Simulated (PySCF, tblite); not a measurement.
**C3H11FSeSi2: geometry, infrared bands and NMR shifts**

Aim: predict the infrared bands and NMR shifts of C3H11FSeSi2 (`FC[Se][SiH2]CC[SiH3]`).

Computed with tblite 0.8.0 and PySCF 2.14.0, with density-fitted response routines of our own, on a single molecule in the gas phase. Atoms are numbered from 0 throughout.

## Step 1: The starting structure

18 atoms, charge 0, multiplicity 1; geometry from: force field or distance geometry start.

Bonds of the start (Å): F0–C1 1.38, C1–Se2 1.94, Se2–Si3 2.30, Si3–C4 1.84, C4–C5 1.51, C5–Si6 1.89, C1–H7 1.14, C1–H8 1.10, Si3–H9 1.48, Si3–H10 1.48, C4–H11 1.10, C4–H12 1.12, C5–H13 1.12, C5–H14 1.09, Si6–H15 1.46, Si6–H16 1.49, Si6–H17 1.47.

## Step 2: Geometry optimisation with GFN2-xTB

The job: settings as JSON, then the geometry in Å.

```
{"job": {"kind": "relax", "xc": "GFN2-xTB", "basis": "xTB"}, "charge": 0, "multiplicity": 1}
F      2.891100     1.414200    -1.439600
C      3.277900     0.863200    -0.232800
Se     2.947800    -1.043300    -0.337600
Si     0.845500    -1.568100     0.435400
C     -0.350400    -0.229400     0.012300
C     -1.794800    -0.546700     0.297600
Si    -2.807100     0.956600    -0.226700
H      4.397900     1.048700    -0.125300
H      2.737400     1.326900     0.606300
H      0.501000    -2.883600    -0.137900
H      0.966100    -1.779100     1.896400
H     -0.103300     0.705000     0.537600
H     -0.290100    -0.009300    -1.082100
H     -2.070900    -1.350000    -0.436000
H     -1.998900    -0.864100     1.319700
H     -2.521300     1.179500    -1.641900
H     -2.393000     2.111000     0.612100
H     -4.243600     0.675200    -0.068900
```

Run with:

```sh
> OMP_NUM_THREADS=1 python probes_run.py task.json out
```

The driver reads the jobs from task.json and runs them one after another.

**Question.** This job is followed by: GFN2-xTB harmonic vibrations, gas phase; GIAO PBE0/pcSseg-1 NMR shielding, non-relativistic, gas phase. Predict these results of the whole session: strongest single infrared mode (GFN2-xTB); zero-point energy (GFN2-xTB); 13C shifts against TMS (PBE0/pcSseg-1); 1H shifts against TMS (PBE0/pcSseg-1, means over atoms taken as alike); 19F shifts against CFCl3 (PBE0/pcSseg-1); 77Se shifts against Me2Se (PBE0/pcSseg-1); 29Si shifts against TMS (PBE0/pcSseg-1).

**Answer**, as computed:

```
                                                              quantity                             value
                             strongest single infrared mode (GFN2-xTB)              681 cm⁻¹, 546 km/mol
                                          zero-point energy (GFN2-xTB)                     78.1 kcal/mol
                                13C shifts against TMS (PBE0/pcSseg-1)               92.4, 18.6, 5.5 ppm
1H shifts against TMS (PBE0/pcSseg-1, means over atoms taken as alike)  6.11, 4.93, 3.87, 1.20, 0.67 ppm
                              19F shifts against CFCl3 (PBE0/pcSseg-1)                        -218.2 ppm
                             77Se shifts against Me2Se (PBE0/pcSseg-1)                           -35 ppm
                               29Si shifts against TMS (PBE0/pcSseg-1)                  -22.9, -66.1 ppm
```

Relaxing lowered the energy by 0.385 eV in 165 steps; the close pair that moved most is Si3–C4, from 1.844 to 1.900 Å. All 48 modes are real, so the xTB geometry is a minimum. The strongest single mode, at 681 cm⁻¹, moves mainly H9 and H10. GFN2-xTB is a fitted tight-binding method: band positions and strengths are rough. Its intensities can rank the bands wrongly. The most deshielded hydrogen is H7, H8 (mean) (hydrogen on an sp3 CH2 bonded to F and Se), at 6.11 ppm: its carbon carries F, an electronegative neighbour. At PBE0/pcSseg-1: Shielding is most anisotropic at Se2 (span 1037 ppm, paramagnetic term -1210 ppm). Spin-orbit coupling is left out, which matters for shieldings and couplings at and beside the heavy atoms.

Wall time with 18 atoms in the input: PBE0/pcSseg-1 NMR shielding in PySCF, 68 s, on one thread of Arm Neoverse V1. Time covers all that its run computed. The hosts were shared with other jobs.
